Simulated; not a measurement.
# In2Bi2Sb: one candidate structure, part 3 of 3

Where does In2Bi2Sb go from the start given, ThCr2Si2 type (I4/mmm, No. 139)?

DFT PBE, scalar-relativistic, plane waves, PAW.

**4. The relaxation**

File input.yaml:

```yaml
crystal:
  lattice:
    - [-2.1310447113, 2.1310447113, 8.5825563053]
    - [2.1310447113, -2.1310447113, 8.5825563053]
    - [2.1310447113, 2.1310447113, -8.5825563053]
  atoms:
    - { symbol: In, position: [0.25, 0.75, 0.5] }
    - { symbol: In, position: [0.75, 0.25, 0.5] }
    - { symbol: Sb, position: [0.0, 0.0, 0.0] }
    - { symbol: Bi, position: [0.5937118284, 0.5937118284, 0.0] }
    - { symbol: Bi, position: [0.4062881716, 0.4062881716, 0.0] }
basis:
  ecutwfc: 420
kpoints:
  mp_grid: { grid: [12, 12, 12] }
hamiltonian:
  xc: pbe
scf:
  occupations: { method: gaussian, width: 0.1 }
output:
  forces: true
  stress: true
  eigenvalues: true
relax:
  adjacent_minimum: "off"
  f_tol: 0.01
  max_steps: 80
  cell: { stress_tol: 0.05 }
```

Command:

```sh
$ dft run input.yaml --threads 1 --pin off --max-ram 2560MiB --backend cpu --events-out ev --progress --plain --runs-dir out
```

Output:

```text
Warning: RAYON_NUM_THREADS=1 ignored (pool sized by the plan → 1); use --threads N
basis.fft_grid_basis auto: the FFT boxes are laid along the combinations [[1, 0, 1], [0, 1, 1], [0, 0, 1]] of the cell's own vectors, 4.262, 4.262 and 9.096 Å long. The dense box has 30×30×64 points. Along the cell's own vectors, as sized, it would have 64×64×64, 4.55 times as many. Of the 16 symmetry operations that the crystal satisfies within crystal.symmetry.tolerance (time reversal apart; of a slab, those that keep its plane) the dense box along the cell's own vectors carries 16, and the one as laid loses 12 of those. basis.fft_grid_basis: typed keeps the cell's own vectors: state it where this run's energies or levels are differenced outside the engine with another run's, or held beside a run that keeps those vectors.
Engine: dft, aarch64-unknown-linux-gnu
Pseudopotentials: kind: paw
Pseudopotential: In, paw, valence charge 13, recommended cutoff 420 eV (normal), In.paw
Pseudopotential: Sb, paw, valence charge 15, recommended cutoff 420 eV (normal), Sb.paw
Pseudopotential: Bi, paw, valence charge 15, recommended cutoff 420 eV (normal), Bi.paw
Functional definition: PBE
  parameter kappa = 0.804
  parameter beta = 0.06672455060314922
  exchange = pbe_x(kappa = kappa, mu = beta*pi^2/3)
  correlation = pbe_c(beta = beta)
Crystal: 5 atoms, lattice volume = 155.906 Å³
Basis set: ecut = 420 eV, 3021 PW (Γ), FFT grids on a1+a3, a2+a3, a3, exchange–correlation on 60×60×128 points (8 copies of the dense FFT grid, shifted against one another)
Bands: 43, of which v1, the nominal top of the filled ones, is band 36 counted from 1 (35 counted from 0)
Symmetry: 16 space group operations
Space group: I4/mmm (ITA 139), of the structure as read, at distance tolerance 5.4e-5 Å
k-points: 163 of 1728
Non-local potential: In, projectors of the file, l = 0: 2, l = 1: 2, l = 2: 2, l = 3: 2
Non-local potential: Sb, projectors of the file, l = 0: 2, l = 1: 2, l = 2: 2, l = 3: 2
Non-local potential: Bi, projectors of the file, l = 0: 2, l = 1: 2, l = 2: 2, l = 3: 2
PAW form: soft (Blöchl's): semilocal exchange-correlation on the pseudo side does not see the compensation charge
PAW one-centre angular grid: In, 590 points (default); XC on 64 Gauss nodes
PAW one-centre angular grid: Sb, 590 points (default); XC on 64 Gauss nodes
PAW one-centre angular grid: Bi, 590 points (default); XC on 64 Gauss nodes
Initial density: superposition of atomic densities (neutral atoms: chi_scale 0, normalization atom), corrected by the library's trained network
Initial wavefunctions: pseudopotential atomic-orbital guess
Functional: x = pbe(κ = 0.804, μ = 0.2195149727645171), c = pbe(β = 0.06672455060314922)
SCF iter   1: F=—  HF=-42472.542917 eV  |F-HF|=—  |Δ(HF+E_count)|=         —  Δρ=3.18e-3  dr2=1.42e-1  ethr=1.77e-3  ⟨swp⟩=8.0  Hψ=30731  notcnv=0
preconditioner: auto → Kerker (q_TF=auto, 2.393 Å⁻¹)  [metal: Δε(μ)=0.012 eV  Ē_g=16.467 eV  σ=0.100 eV  W_gap=0.07  n_scr=42 (ndim 8)  ℏωp=23.2 eV  f_vac=0.004  D(μ)=3.24/eV (n_scr^D=20)]
SCF iter   2: F=—  HF=-42472.531611 eV  |F-HF|=—  |Δ(HF+E_count)|=   1.13e-2  Δρ=1.87e-3  dr2=5.54e-2  ethr=2.00e-4  ⟨swp⟩=1.0  Hψ=8318  notcnv=0
SCF iter   3: F=—  HF=-42472.525707 eV  |F-HF|=—  |Δ(HF+E_count)|=   5.90e-3  Δρ=6.01e-4  dr2=1.55e-3  ethr=7.81e-5  ⟨swp⟩=2.0  Hψ=7112  notcnv=0
SCF iter   4: F=—  HF=-42472.525464 eV  |F-HF|=—  |Δ(HF+E_count)|=   2.43e-4  Δρ=2.32e-4  dr2=3.51e-4  ethr=2.18e-6  ⟨swp⟩=2.1  Hψ=12177  notcnv=0
SCF iter   5: F=—  HF=-42472.525454 eV  |F-HF|=—  |Δ(HF+E_count)|=   1.04e-5  Δρ=9.67e-5  dr2=1.57e-5  ethr=4.94e-7  ⟨swp⟩=2.0  Hψ=7483  notcnv=0
SCF iter   6: F=—  HF=-42472.525457 eV  |F-HF|=—  |Δ(HF+E_count)|=   2.83e-6  Δρ=2.45e-5  dr2=1.64e-6  ethr=2.21e-8  ⟨swp⟩=3.0  Hψ=12760  notcnv=0  defer=3
SCF iter   7: F=—  HF=-42472.525458 eV  |F-HF|=—  |Δ(HF+E_count)|=   6.41e-7  Δρ=1.04e-5  dr2=2.12e-7  ethr=2.31e-9  ⟨swp⟩=2.0  Hψ=12499  notcnv=0  defer=3
SCF iter   8: F=-42472.525458 eV  HF=-42472.525458 eV  |F-HF|=3.95e-9  |Δ(HF+E_count)|=   1.29e-9  Δρ=2.90e-6  dr2=2.93e-8  ethr=1.41e-10  ⟨swp⟩=10.6  Hψ=31962  notcnv=0
SCF 1 converged in 8 iterations: F = -42472.525458 eV  dr2 = 2.93e-8
relax step   1: F+E_penalty+E_count = -42472.52545758 eV  Δ(F+E_penalty+E_count) = +0.000e0 eV  max|allowed force component| = 5.824e-2 eV/Å  Δτ_max = 0.0000 Å  P = -0.225 GPa  Ω = 155.906 Å³  (8 SCF iters, dr2 threshold 1.00e-7 eV, accepted)
Crystal: 5 atoms, lattice volume = 154.810 Å³
Basis set: ecut = 420 eV, 2977 PW (Γ), FFT grids on a1+a3, a2+a3, a3, exchange–correlation on 60×60×128 points (8 copies of the dense FFT grid, shifted against one another)
Initial density: handed on by an earlier stage of this run
Initial wavefunctions: those handed on with the density
iter 1 solved again at ethr=4.36e-6 eV; its pass at ethr=3.10e-3 eV (dr2=3.09e-3 eV) is discarded
SCF iter   1: F=—  HF=-42472.538126 eV  |F-HF|=—  |Δ(HF+E_count)|=         —  Δρ=6.51e-4  dr2=3.11e-3  ethr=4.36e-6  ⟨swp⟩=2.1  Hψ=39339  notcnv=0
preconditioner: auto → Kerker (q_TF=auto, 2.396 Å⁻¹)  [metal: Δε(μ)=0.004 eV  Ē_g=16.458 eV  σ=0.100 eV  W_gap=0.02  n_scr=42 (ndim 8)  ℏωp=23.3 eV  f_vac=0.002  D(μ)=3.02/eV (n_scr^D=20)]
SCF iter   2: F=—  HF=-42472.537862 eV  |F-HF|=—  |Δ(HF+E_count)|=   2.65e-4  Δρ=4.20e-4  dr2=1.50e-3  ethr=4.36e-6  ⟨swp⟩=1.0  Hψ=7009  notcnv=0
SCF iter   3: F=—  HF=-42472.537644 eV  |F-HF|=—  |Δ(HF+E_count)|=   2.18e-4  Δρ=8.31e-5  dr2=3.51e-5  ethr=2.11e-6  ⟨swp⟩=1.8  Hψ=7369  notcnv=0
SCF iter   4: F=—  HF=-42472.537626 eV  |F-HF|=—  |Δ(HF+E_count)|=   1.74e-5  Δρ=3.70e-5  dr2=4.27e-6  ethr=4.94e-8  ⟨swp⟩=2.1  Hψ=9961  notcnv=0
SCF iter   5: F=-42472.537627 eV  HF=-42472.537627 eV  |F-HF|=4.88e-8  |Δ(HF+E_count)|=   6.33e-7  Δρ=1.20e-5  dr2=3.69e-7  ethr=7.04e-10  ⟨swp⟩=5.9  Hψ=32582  notcnv=0
SCF 2 converged in 5 iterations: F = -42472.537627 eV  dr2 = 3.69e-7
relax step   2: F+E_penalty+E_count = -42472.53762708 eV  Δ(F+E_penalty+E_count) = -1.217e-2 eV  max|allowed force component| = 2.756e-2 eV/Å  Δτ_max = 0.0133 Å  P = -0.032 GPa  Ω = 154.810 Å³  energy of the carried Pulay correction = +2.332e-4 eV  (5 SCF iters, dr2 threshold 5.00e-7 eV, accepted)
Crystal: 5 atoms, lattice volume = 154.521 Å³
Basis set: ecut = 420 eV, 2985 PW (Γ), FFT grids on a1+a3, a2+a3, a3, exchange–correlation on 60×60×128 points (8 copies of the dense FFT grid, shifted against one another)
iter 1 solved again at ethr=7.61e-7 eV; its pass at ethr=3.10e-3 eV (dr2=5.40e-4 eV) is discarded
SCF iter   1: F=—  HF=-42472.538951 eV  |F-HF|=—  |Δ(HF+E_count)|=         —  Δρ=2.54e-4  dr2=5.18e-4  ethr=7.61e-7  ⟨swp⟩=2.6  Hψ=37666  notcnv=0
preconditioner: auto → Kerker (q_TF=auto, 2.397 Å⁻¹)  [metal: Δε(μ)=0.009 eV  Ē_g=16.469 eV  σ=0.100 eV  W_gap=0.05  n_scr=42 (ndim 8)  ℏωp=23.3 eV  f_vac=0.003  D(μ)=2.89/eV (n_scr^D=12)]
SCF iter   2: F=—  HF=-42472.538911 eV  |F-HF|=—  |Δ(HF+E_count)|=   3.98e-5  Δρ=1.65e-4  dr2=2.45e-4  ethr=7.30e-7  ⟨swp⟩=1.0  Hψ=7009  notcnv=0
SCF iter   3: F=—  HF=-42472.538874 eV  |F-HF|=—  |Δ(HF+E_count)|=   3.68e-5  Δρ=3.38e-5  dr2=3.93e-6  ethr=3.46e-7  ⟨swp⟩=1.9  Hψ=7502  notcnv=0
SCF iter   4: F=—  HF=-42472.538872 eV  |F-HF|=—  |Δ(HF+E_count)|=   2.14e-6  Δρ=1.12e-5  dr2=2.86e-7  ethr=5.53e-9  ⟨swp⟩=2.0  Hψ=8205  notcnv=0
SCF iter   5: F=-42472.538872 eV  HF=-42472.538872 eV  |F-HF|=6.35e-9  |Δ(HF+E_count)|=   1.17e-7  Δρ=2.93e-6  dr2=2.14e-8  ethr=1.41e-10  ⟨swp⟩=6.7  Hψ=30321  notcnv=0
SCF 3 converged in 5 iterations: F = -42472.538872 eV  dr2 = 2.14e-8
relax step   3: F+E_penalty+E_count = -42472.53887247 eV  Δ(F+E_penalty+E_count) = -1.245e-3 eV  max|allowed force component| = 6.800e-3 eV/Å  Δτ_max = 0.0066 Å  P = +0.092 GPa  Ω = 154.521 Å³  energy of the carried Pulay correction = +2.950e-4 eV  (5 SCF iters, dr2 threshold 1.00e-7 eV, accepted)
Crystal: 5 atoms, lattice volume = 155.545 Å³
Basis set: ecut = 420 eV, 3009 PW (Γ), FFT grids on a1+a3, a2+a3, a3, exchange–correlation on 60×60×128 points (8 copies of the dense FFT grid, shifted against one another)
iter 1 solved again at ethr=1.28e-6 eV; its pass at ethr=3.10e-3 eV (dr2=9.07e-4 eV) is discarded
SCF iter   1: F=—  HF=-42472.538540 eV  |F-HF|=—  |Δ(HF+E_count)|=         —  Δρ=2.13e-4  dr2=8.37e-4  ethr=1.28e-6  ⟨swp⟩=3.0  Hψ=34135  notcnv=0
preconditioner: auto → Kerker (q_TF=auto, 2.394 Å⁻¹)  [metal: Δε(μ)=0.003 eV  Ē_g=16.445 eV  σ=0.100 eV  W_gap=0.02  n_scr=42 (ndim 8)  ℏωp=23.3 eV  f_vac=0.003  D(μ)=2.89/eV (n_scr^D=12)]
SCF iter   2: F=—  HF=-42472.538488 eV  |F-HF|=—  |Δ(HF+E_count)|=   5.23e-5  Δρ=1.42e-4  dr2=3.87e-4  ethr=1.18e-6  ⟨swp⟩=1.0  Hψ=7009  notcnv=0
SCF iter   3: F=—  HF=-42472.538437 eV  |F-HF|=—  |Δ(HF+E_count)|=   5.03e-5  Δρ=3.38e-5  dr2=6.07e-6  ethr=5.44e-7  ⟨swp⟩=1.7  Hψ=7227  notcnv=0
SCF iter   4: F=—  HF=-42472.538421 eV  |F-HF|=—  |Δ(HF+E_count)|=   1.60e-5  Δρ=1.50e-5  dr2=6.39e-7  ethr=8.55e-9  ⟨swp⟩=2.0  Hψ=8727  notcnv=0
SCF iter   5: F=—  HF=-42472.538421 eV  |F-HF|=—  |Δ(HF+E_count)|=   2.82e-8  Δρ=4.36e-6  dr2=5.35e-8  ethr=9.00e-10  ⟨swp⟩=2.3  Hψ=11981  notcnv=0
SCF iter   6: F=-42472.538421 eV  HF=-42472.538421 eV  |F-HF|=5.46e-10  |Δ(HF+E_count)|=   3.27e-9  Δρ=1.16e-6  dr2=2.42e-9  ethr=3.83e-11  ⟨swp⟩=6.4  Hψ=28452  notcnv=0
the search or the solves at the SCF's close seem to have found levels that the self-consistency loop had missed (the run counts 1). By its estimate they hold under 1e-12 electrons; where the run keeps them, the occupations were computed again with them
SCF 4 converged in 6 iterations: F = -42472.538421 eV  dr2 = 2.42e-9
relax step   4: F+E_penalty+E_count = -42472.53842132 eV  Δ(F+E_penalty+E_count) = +4.511e-4 eV  max|allowed force component| = 1.099e-2 eV/Å  Δτ_max = 0.0047 Å  P = -0.165 GPa  Ω = 155.545 Å³  energy of the carried Pulay correction = +7.652e-5 eV  (6 SCF iters, dr2 threshold 2.72e-8 eV, rejected (line search))
Crystal: 5 atoms, lattice volume = 154.927 Å³
Basis set: ecut = 420 eV, 2993 PW (Γ), FFT grids on a1+a3, a2+a3, a3, exchange–correlation on 60×60×128 points (8 copies of the dense FFT grid, shifted against one another)
iter 1 solved again at ethr=4.95e-7 eV; its pass at ethr=3.10e-3 eV (dr2=3.51e-4 eV) is discarded
SCF iter   1: F=—  HF=-42472.538966 eV  |F-HF|=—  |Δ(HF+E_count)|=         —  Δρ=1.25e-4  dr2=3.16e-4  ethr=4.95e-7  ⟨swp⟩=3.0  Hψ=33089  notcnv=0
preconditioner: auto → Kerker (q_TF=auto, 2.396 Å⁻¹)  [metal: Δε(μ)=0.011 eV  Ē_g=16.460 eV  σ=0.100 eV  W_gap=0.06  n_scr=42 (ndim 8)  ℏωp=23.3 eV  f_vac=0.003  D(μ)=2.89/eV (n_scr^D=12)]
SCF iter   2: F=—  HF=-42472.538949 eV  |F-HF|=—  |Δ(HF+E_count)|=   1.73e-5  Δρ=8.21e-5  dr2=1.42e-4  ethr=4.44e-7  ⟨swp⟩=1.0  Hψ=7009  notcnv=0
SCF iter   3: F=—  HF=-42472.538933 eV  |F-HF|=—  |Δ(HF+E_count)|=   1.58e-5  Δρ=2.39e-5  dr2=3.14e-6  ethr=2.00e-7  ⟨swp⟩=1.6  Hψ=7224  notcnv=0
SCF iter   4: F=—  HF=-42472.538931 eV  |F-HF|=—  |Δ(HF+E_count)|=   2.31e-6  Δρ=1.03e-5  dr2=3.14e-7  ethr=4.42e-9  ⟨swp⟩=2.0  Hψ=12681  notcnv=0
SCF iter   5: F=—  HF=-42472.538931 eV  |F-HF|=—  |Δ(HF+E_count)|=   1.84e-8  Δρ=3.21e-6  dr2=2.98e-8  ethr=4.42e-10  ⟨swp⟩=2.0  Hψ=8408  notcnv=0
SCF iter   6: F=—  HF=-42472.538931 eV  |F-HF|=—  |Δ(HF+E_count)|=   2.43e-9  Δρ=6.88e-7  dr2=1.20e-9  ethr=4.20e-11  ⟨swp⟩=2.0  Hψ=10762  notcnv=0
SCF iter   7: F=—  HF=-42472.538931 eV  |F-HF|=—  |Δ(HF+E_count)|=  1.16e-10  Δρ=2.12e-7  dr2=1.29e-10  ethr=1.69e-12  ⟨swp⟩=2.0  Hψ=12820  notcnv=0
SCF iter   8: F=-42472.538931 eV  HF=-42472.538931 eV  |F-HF|=7.28e-12  |Δ(HF+E_count)|=  2.91e-11  Δρ=8.15e-8  dr2=2.09e-11  ethr=1.00e-12  ⟨swp⟩=5.0  Hψ=22933  notcnv=0
SCF 5 converged in 8 iterations: F = -42472.538931 eV  dr2 = 2.09e-11
relax step   5: F+E_penalty+E_count = -42472.53893069 eV  Δ(F+E_penalty+E_count) = -5.822e-5 eV  max|allowed force component| = 7.837e-4 eV/Å  Δτ_max = 0.0034 Å  P = -0.002 GPa  Ω = 154.927 Å³  energy of the carried Pulay correction = +2.082e-4 eV  (8 SCF iters, accepted)
Initial wavefunctions: pseudopotential atomic-orbital guess (no wavefunctions were taken with the density)
iter 1 solved again at ethr=2.68e-7 eV; its pass at ethr=3.10e-3 eV (dr2=1.90e-4 eV) is discarded
SCF iter   1: F=—  HF=-42472.538671 eV  |F-HF|=—  |Δ(HF+E_count)|=         —  Δρ=6.12e-5  dr2=2.60e-7  ethr=2.68e-7  ⟨swp⟩=3.3  Hψ=49397  notcnv=0
preconditioner: auto → Kerker (q_TF=auto, 2.396 Å⁻¹)  [metal: Δε(μ)=0.012 eV  Ē_g=16.459 eV  σ=0.100 eV  W_gap=0.07  n_scr=42 (ndim 8)  ℏωp=23.3 eV  f_vac=0.003  D(μ)=2.89/eV (n_scr^D=12)]
SCF iter   2: F=—  HF=-42472.538701 eV  |F-HF|=—  |Δ(HF+E_count)|=   2.92e-5  Δρ=3.13e-5  dr2=7.36e-8  ethr=3.66e-10  ⟨swp⟩=2.7  Hψ=14578  notcnv=0
SCF iter   3: F=—  HF=-42472.538715 eV  |F-HF|=—  |Δ(HF+E_count)|=   1.45e-5  Δρ=1.34e-6  dr2=1.16e-9  ethr=1.04e-10  ⟨swp⟩=2.1  Hψ=11404  notcnv=0
SCF iter   4: F=—  HF=-42472.538715 eV  |F-HF|=—  |Δ(HF+E_count)|=   3.48e-9  Δρ=4.37e-7  dr2=1.17e-10  ethr=1.64e-12  ⟨swp⟩=2.0  Hψ=12791  notcnv=0
SCF iter   5: F=-42472.538715 eV  HF=-42472.538715 eV  |F-HF|=7.28e-12  |Δ(HF+E_count)|=   1.46e-9  Δρ=5.15e-8  dr2=8.60e-12  ethr=1.00e-12  ⟨swp⟩=6.8  Hψ=30509  notcnv=0
SCF 6 converged in 5 iterations: F = -42472.538715 eV  dr2 = 8.60e-12
relax step   6: F+E_penalty+E_count = -42472.53871512 eV  Δ(F+E_penalty+E_count) = +2.156e-4 eV  max|allowed force component| = 7.616e-4 eV/Å  Δτ_max = 0.0000 Å  P = -0.002 GPa  Ω = 154.927 Å³  stress off target by 4.26e-3 GPa  SCF on the basis re-selected at this cell (its energy is not comparable with the rows above)  (5 SCF iters)
basis re-selected at this cell: Δ(F+E_penalty+E_count) = +2.156e-4 eV, ΔP = -0.000 GPa vs the last step (what re-selecting the basis moved, of the pressure what is left beyond the Pulay correction that the steps carried, after the strain that the cell walked since its last selection, with what the two solves' SCF thresholds leave and, on support functions, any second-order correction that the steps lacked; it is no measure of the basis error at this ecutwfc). This SCF's stress stands 4.26e-3 GPa from its target on what of the cell is left free (relax.cell.stress_tol is 5.00e-2 GPa) and its largest allowed force component is 7.62e-4 eV/Å (relax.f_tol is 1.00e-2 eV/Å): within both
SCF converged after 5 iterations
Free energy (F): -42472.538715 eV
Harris-Foulkes:  -42472.538715 eV  (|F-HF|=7.28e-12)
Internal energy: -42472.524246 eV  (E = F + TS)
E sigma→0 (E₀):  -42472.531480 eV
Entropy (-TS):   -0.014469 eV (-2.894 meV/atom)
Fermi energy:    9.743560 eV
--- Per-component energies (eV) ---
  E_band       = -450.904492
  E_kinetic    = 1292.049729
  E_local      = -6933.000005  (includes V_loc(G=0)·N_el)
  E_nonlocal   = 2213.189590
  E_hartree    = 2612.021497
  E_xc         = -871.949848
  E_vxc        = -583.282166  (∫ρ·V_xc dr)
  E_paw        = -34205.433848  (= ΣΔE_a)
  E_vpaw       = -1663.903891  (= ΣTr[D̂ρ^β])
  E_aug_tail   = -0.000813  (compensation charges beyond the density's cutoff)
  E_ewald      = -6579.400546
  E_smearing   = -0.014469  (= −TS)
  E_closure    = 0.000000  (closes the sum)
  Σ components = -42472.538715   (vs F -42472.538715, Δ=0.00e0)
--- Forces (eV/Å), atoms counted from 1 ---
  atom   1  In     0.00000000     0.00000000     0.00000000
  atom   2  In     0.00000000     0.00000000     0.00000000
  atom   3  Sb    -0.00000000     0.00000000     0.00000000
  atom   4  Bi    -0.00000000     0.00000000    -0.00076161
  atom   5  Bi     0.00000000     0.00000000     0.00076161
  max |Σ_I F_I| component: 1.95e-18 eV/Å
--- Stress (GPa, compression-positive) ---
       -0.000253      -0.000000       0.000000
       -0.000000      -0.000253      -0.000000
        0.000000       0.000000      -0.004257
  P = ⅓ Tr σ = -0.0016 GPa (-0.016 kbar)
--- Band table (eV; the first three rows and the last of 163) ---
  k-point 0: bands = ["-19.3675", "-19.3646", "-19.3351", "-19.3351", "-19.3270", "-13.2433", "-13.1813", "-13.1813", "-13.1584", "-13.1537", "-13.1379", "-13.1363", "-13.1363", "-13.1341", "-13.1091", "-5.3101", "-5.0794", "-5.0156", "-4.8688", "-4.8688", "-4.6058", "-4.6058", "-4.5715", "-4.4680", "-4.2217", "-2.6880", "-1.0052", "1.0436", "2.8897", "7.8074", "7.8074", "7.8412", "8.8842", "9.2196", "9.2196", "9.3757", "10.1071", "11.8118", "11.8118", "12.6841", "12.9326", "12.9326", "13.9480"]
  k-point 1: bands = ["-19.3669", "-19.3648", "-19.3352", "-19.3352", "-19.3268", "-13.2426", "-13.1818", "-13.1818", "-13.1563", "-13.1516", "-13.1388", "-13.1368", "-13.1367", "-13.1347", "-13.1083", "-5.2807", "-5.0558", "-4.9962", "-4.8737", "-4.8501", "-4.6295", "-4.6039", "-4.5846", "-4.4841", "-4.2642", "-2.5936", "-0.9453", "1.1059", "2.7549", "7.5078", "7.8407", "7.9139", "8.2539", "8.3084", "9.2220", "9.9443", "10.8250", "11.9162", "12.0684", "12.1666", "12.4252", "13.3461", "14.4073"]
  k-point 2: bands = ["-19.3654", "-19.3654", "-19.3355", "-19.3354", "-19.3262", "-13.2408", "-13.1829", "-13.1829", "-13.1507", "-13.1461", "-13.1415", "-13.1378", "-13.1376", "-13.1365", "-13.1060", "-5.2152", "-4.9901", "-4.9284", "-4.8866", "-4.7984", "-4.6931", "-4.6374", "-4.5989", "-4.5279", "-4.3623", "-2.3218", "-0.7808", "1.2067", "2.5858", "6.8624", "7.1809", "7.3688", "7.8990", "8.2742", "9.5970", "9.8049", "10.5313", "11.0121", "11.7628", "12.6802", "13.6753", "14.4976", "14.5294"]
  k-point 162: bands = ["-19.3675", "-19.3646", "-19.3351", "-19.3351", "-19.3270", "-13.2431", "-13.1812", "-13.1812", "-13.1586", "-13.1535", "-13.1378", "-13.1365", "-13.1365", "-13.1341", "-13.1092", "-5.3101", "-5.0798", "-5.0145", "-4.8688", "-4.8688", "-4.6058", "-4.6058", "-4.5715", "-4.4680", "-4.2217", "-2.6138", "-1.3038", "1.8490", "2.4136", "6.5810", "7.6688", "7.6688", "9.0937", "10.0885", "10.1133", "10.1133", "10.4263", "10.4263", "12.1950", "12.5441", "13.3389", "13.5174", "13.7021"]
--- Relaxed structure (5 steps of the walk, 4 accepted, 1 SCFs on fresh bases) ---
  F+E_penalty+E_count = -42472.53871512 eV   max|allowed force component| = 7.616e-4 eV/Å   (the final SCF, on the basis selected at the relaxed cell)
  cell:  # Å, volume = 154.9268 Å³
    - [-2.1055090448604865, 2.1055090448604865, 8.736799427451814]
    - [2.1055090448604865, -2.1055090448604865, 8.736799427451814]
    - [2.1055090448604865, 2.1055090448604865, -8.736799427451814]
  atoms:
    - { symbol: In, position: [0.24999999999999994, 0.7500000000000001, 0.5000000000000001] }
    - { symbol: In, position: [0.7500000000000001, 0.24999999999999994, 0.5000000000000001] }
    - { symbol: Sb, position: [-6.063660106391241e-20, -6.063660106391246e-20, -5.549584906427613e-35] }
    - { symbol: Bi, position: [0.5939026003438125, 0.5939026003438125, -2.4897759377767716e-35] }
    - { symbol: Bi, position: [0.40609739965618746, 0.40609739965618746, -7.846428042324021e-36] }
```

It took 7 min on 1 thread of Arm Neoverse V1, shared host; peak memory 0.96 GiB.

Relaxation path:

| step | E - E(step 1) (eV/cell) | largest force component (eV/Å) | pressure (GPa) | volume (Å³) |
| --- | --- | --- | --- | --- |
| 1 | 0.0000 | 0.0582 | -0.23 | 155.91 |
| 2 | -0.0122 | 0.0276 | -0.03 | 154.81 |
| 3 | -0.0134 | 0.0068 | 0.09 | 154.52 |
| 4 | -0.0130 | 0.0110 | -0.16 | 155.55 |
| 5 | -0.0135 | 0.0008 | 0.00 | 154.93 |
| 6 | -0.0133 | 0.0008 | 0.00 | 154.93 |

Step 1 is the start. Step 6 repeats the geometry before it on a plane-wave basis chosen anew for that cell, so its energy need not be comparable with the rows above. Step 4 was tried and not accepted.

Lengths and angles in the start's conventional setting:

|  | before | after | change |
| --- | --- | --- | --- |
| a (Å) | 4.262 | 4.211 | -1.2 % |
| b (Å) | 4.262 | 4.211 | -1.2 % |
| c (Å) | 17.165 | 17.474 | +1.8 % |
| volume (Å³/atom) | 31.18 | 30.99 | -0.6 % |
| shortest distance (Å) | 3.014 | 2.978 | -1.2 % |
| space group (0.01 Å) | I4/mmm | I4/mmm | same |

The run keeps the 16 symmetry operations of the start, so it could not have lowered the symmetry.

**5. Results**

This closing draws on all 3 parts. Changes of volume or cell count from the first structure of part 1.

Formation energies count from the elements, computed with the same settings in runs not shown here.

```
                          quantity                                                                       value
               cell (conventional)  a = 4.211 Å, b = 4.211 Å, c = 17.474 Å, α = 90.00°, β = 90.00°, γ = 90.00°
                       space group                                                            I4/mmm (No. 139)
                            volume                                                               30.99 Å³/atom
                   gap on the mesh                                                                none (metal)
formation energy from the elements                                                              +0.149 eV/atom
```

In words: The space group stayed I4/mmm, and from the first guess the volume went from 27.01 to 30.99 Å³/atom. The formation energy of +0.15 eV/atom is positive, so the elements lie lower than this structure; another structure of the compound can lie lower. The runs treat Bi, Sb without spin-orbit coupling.
